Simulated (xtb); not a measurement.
**[WBrO3]− (SMILES [O]=[W-](=[O])(=[O])[Br]) at GFN1-xTB**

What is the vertical singlet–triplet gap of [WBrO3]− at GFN1-xTB? 

The calculation is run with xtb 6.7.1.

## 1. The structure to begin with

[WBrO3]−: 5 atoms, total charge -1, spin state singlet. SMILES: `[O]=[W-](=[O])(=[O])[Br]`. The shape comes from GFN2-xTB, which is rough for such elements, and wasn't checked as a minimum.

Bond lengths: W1–O2 1.703 Å, W1–O3 1.703 Å, W1–O4 1.703 Å, W1–Br5 2.438 Å. Angles: O2–W1–O3 114.9°, O2–W1–O4 115.0°, O2–W1–Br5 103.2°, O3–W1–O4 115.0°, O3–W1–Br5 103.1°, O4–W1–Br5 103.3°.

## 2. Energy and forces at GFN1-xTB

Input file struc.xyz:

```xyz
5
start
W      0.11929     0.20743     0.08606
O      0.03778     0.02855     1.77775
O      1.68061     0.05508    -0.57791
O     -0.80898     1.48728    -0.54681
Br    -1.02870    -1.77834    -0.73909
```

Launch:

```bash
$ xtb struc.xyz --gfn 1 --grad -c -1 > struc.out
```

What it wrote:

```text
* xtb version 6.7.1
[...]
          :  # basis functions                  32          :
[...]
          :  # electrons                        32          :
[...]
          :  Hamiltonian                  GFN1-xTB          :
[...]
          :  net charge                         -1          :
          :  unpaired electrons                  0          :
[...]
   *** convergence criteria satisfied after 11 iterations ***
[...]
         ::                     SUMMARY                     ::
         :::::::::::::::::::::::::::::::::::::::::::::::::::::
         :: total energy             -20.728562192739 Eh    ::
         :: gradient norm              0.031402481232 Eh/a0 ::
         :: HOMO-LUMO gap              5.715384867972 eV    ::
         ::.................................................::
         :: SCC energy               -20.844529271596 Eh    ::
         :: -> electrostatic           0.374764753165 Eh    ::
         :: repulsion energy           0.117869592094 Eh    ::
         :: dispersion energy         -0.001902512744 Eh    ::
         :: halogen bond corr.        -0.000000000493 Eh    ::
         :: add. restraining           0.000000000000 Eh    ::
         :: total charge              -1.000000000000 e     ::
         :::::::::::::::::::::::::::::::::::::::::::::::::::::
[...]
        16        2.0000           -0.2311034              -6.2886 (HOMO)
        17                         -0.0210668              -0.5733 (LUMO)
[...]
     #   Z sym  total        # sym  WBO       # sym  WBO       # sym  WBO
 ---------------------------------------------------------------------------
     1  74 W    6.387 --     2 O    1.776     3 O    1.776     4 O    1.776
                             5 Br   1.059
     2   8 O    2.006 --     1 W    1.776
     3   8 O    2.006 --     1 W    1.776
     4   8 O    2.006 --     1 W    1.776
     5  35 Br   1.178 --     1 W    1.059
 ---------------------------------------------------------------------------
[...]
          | TOTAL ENERGY              -20.728562192739 Eh   |
          | GRADIENT NORM               0.031402481232 Eh/α |
          | HOMO-LUMO GAP               5.715384867972 eV   |
           -------------------------------------------------
[...]
```

Standard error:

```text
normal termination of xtb
```

It took 0.03 s on 1 thread of Intel Xeon 6975P-C (Granite Rapids), shared host.

## 3. The triplet

Input file .CHRG:

```
-1
```

Input file .UHF:

```
2
```

Input file mol.xyz:

```xyz
5

W      0.119290     0.207430     0.086060
O      0.037780     0.028550     1.777750
O      1.680610     0.055080    -0.577910
O     -0.808980     1.487280    -0.546810
Br    -1.028700    -1.778340    -0.739090
```

Launch:

```bash
$ xtb mol.xyz --gfn 1 --grad --json > xtb.out 2> xtb.err
```

What it wrote:

```text
* xtb version 6.7.1
[...]
          :  # basis functions                  32          :
[...]
          :  # electrons                        32          :
[...]
          :  Hamiltonian                  GFN1-xTB          :
[...]
          :  net charge                         -1          :
          :  unpaired electrons                  2          :
[...]
   *** convergence criteria satisfied after 49 iterations ***
[...]
         ::                     SUMMARY                     ::
         :::::::::::::::::::::::::::::::::::::::::::::::::::::
         :: total energy             -20.509259980243 Eh    ::
         :: gradient norm              0.130684876017 Eh/a0 ::
         :: HOMO-LUMO gap              0.001657533944 eV    ::
         ::.................................................::
         :: SCC energy               -20.625227059100 Eh    ::
         :: -> electrostatic           0.333087129529 Eh    ::
         :: repulsion energy           0.117869592094 Eh    ::
         :: dispersion energy         -0.001902512744 Eh    ::
         :: halogen bond corr.        -0.000000000493 Eh    ::
         :: add. restraining           0.000000000000 Eh    ::
         :: total charge              -1.000000000000 e     ::
         :::::::::::::::::::::::::::::::::::::::::::::::::::::
[...]
        17        0.5080           -0.0227438              -0.6189 (HOMO)
        18        0.4920           -0.0226829              -0.6172 (LUMO)
[...]
     #   Z sym  total        # sym  WBO       # sym  WBO       # sym  WBO
 ---------------------------------------------------------------------------
     1  74 W    5.611 --     4 O    1.553     2 O    1.551     3 O    1.548
                             5 Br   0.960
     2   8 O    1.714 --     1 W    1.551
     3   8 O    1.712 --     1 W    1.548
     4   8 O    1.716 --     1 W    1.553
     5  35 Br   1.084 --     1 W    0.960
 ---------------------------------------------------------------------------
[...]
          | TOTAL ENERGY              -20.509259980243 Eh   |
          | GRADIENT NORM               0.130684876017 Eh/α |
          | HOMO-LUMO GAP               0.001657533944 eV   |
           -------------------------------------------------
[...]
```

Standard error:

```text
normal termination of xtb
```

It took 0.033 s on 1 thread of Intel Xeon 6975P-C (Granite Rapids), shared host.

## 4. Summary of results

At GFN1-xTB:

```
                                        quantity         value
                           singlet: total energy  -20.72856 Eh
                            singlet: HOMO energy      -6.29 eV
                            singlet: LUMO energy      -0.57 eV
                          singlet: HOMO–LUMO gap       5.72 eV
                      singlet: dispersion energy  -5.00 kJ/mol
               singlet: largest force on an atom    0.796 eV/Å
                           triplet: total energy  -20.50926 Eh
            triplet: HOMO energy (partly filled)      -0.62 eV
                            triplet: LUMO energy      -0.62 eV
                      triplet: dispersion energy  -5.00 kJ/mol
               triplet: largest force on an atom    3.767 eV/Å
vertical energy of the triplet above the singlet      5.968 eV
```

In words: The method runs without spin polarisation, so open shells lack the exchange term that lowers high spin: such gaps come out too high and can have the wrong sign. The largest force (singlet) is 0.80 eV/Å: the shape isn't a stationary point for this species at this level. At this shape the triplet lies 5.97 eV (576 kJ/mol) above the singlet. For an anion a state so high probably lies above electron detachment.
